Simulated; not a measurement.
Crystal: PtSe.

```xyz
2
Lattice="0.0000 3.0374 3.0374 3.0374 0.0000 3.0374 3.0374 3.0374 0.0000" Properties=species:S:1:pos:R:3 pbc="T T T"
Pt    0.0000    0.0000    0.0000
Se    1.5187    1.5187    1.5187
```

The cell comes from a database or a generator and needn't be the stable form of this composition.

```yaml
Program: an electronic-structure code
Task: relaxation of cell and atoms
Functional: PBEsol0
Potentials_or_basis: built-in PAW
Cutoff: "420 eV (not typed: the program's choice for these potentials)"
k_mesh: 4 × 4 × 4
Occupations: fermi-dirac, width 0.05 eV
Spin: no spin polarisation
```

At the start: volume 28.02 Å³/atom.

How do energy, volume and symmetry change on relaxing?

It ends after 6 steps and the volume is 21.62 Å³/atom (-22.9 %); space group F-43m (No. 216, to 0.05 Å).

The path:
| step | energy change (eV) | largest force (eV/Å) | volume (Å³) |
| --- | --- | --- | --- |
| 1 | 0.0000 | 0.0000 | 56.05 |
| 2 | -0.6796 | 0.0000 | 48.24 |
| 3 | -0.8234 | 0.0000 | 41.20 |
| 4 | -0.8618 | 0.0000 | 43.72 |
| 5 | -0.8640 | 0.0000 | 43.23 |
| 6 | -0.8615 | 0.0000 | 43.23 |

Final structure:
```xyz
2
Lattice="0.0000 2.7856 2.7856 2.7856 0.0000 2.7856 2.7856 2.7856 0.0000" Properties=species:S:1:pos:R:3 pbc="T T T"
Pt    0.0000    0.0000    0.0000
Se    1.3928    1.3928    1.3928
```

Caveat: the k mesh is coarse (spacing up to 0.45 Å⁻¹), so the values aren't converged, least of all with exact exchange; the volume moved by over 15 %; the plane-wave basis is chosen anew once the cell has moved, so the energies of steps on either side of that aren't comparable; the PAW data sets come from PBE, with cores solved anew for the run's functional, which leaves a small shift of forces and pressure.

Run time: the PBEsol0 cell relaxation behind this (2 atoms in its input) took 51 s on one NVIDIA H100 GPU, with 2 threads of AMD EPYC 7R13 (Zen 3). The host was shared with other jobs. The program was a development build.
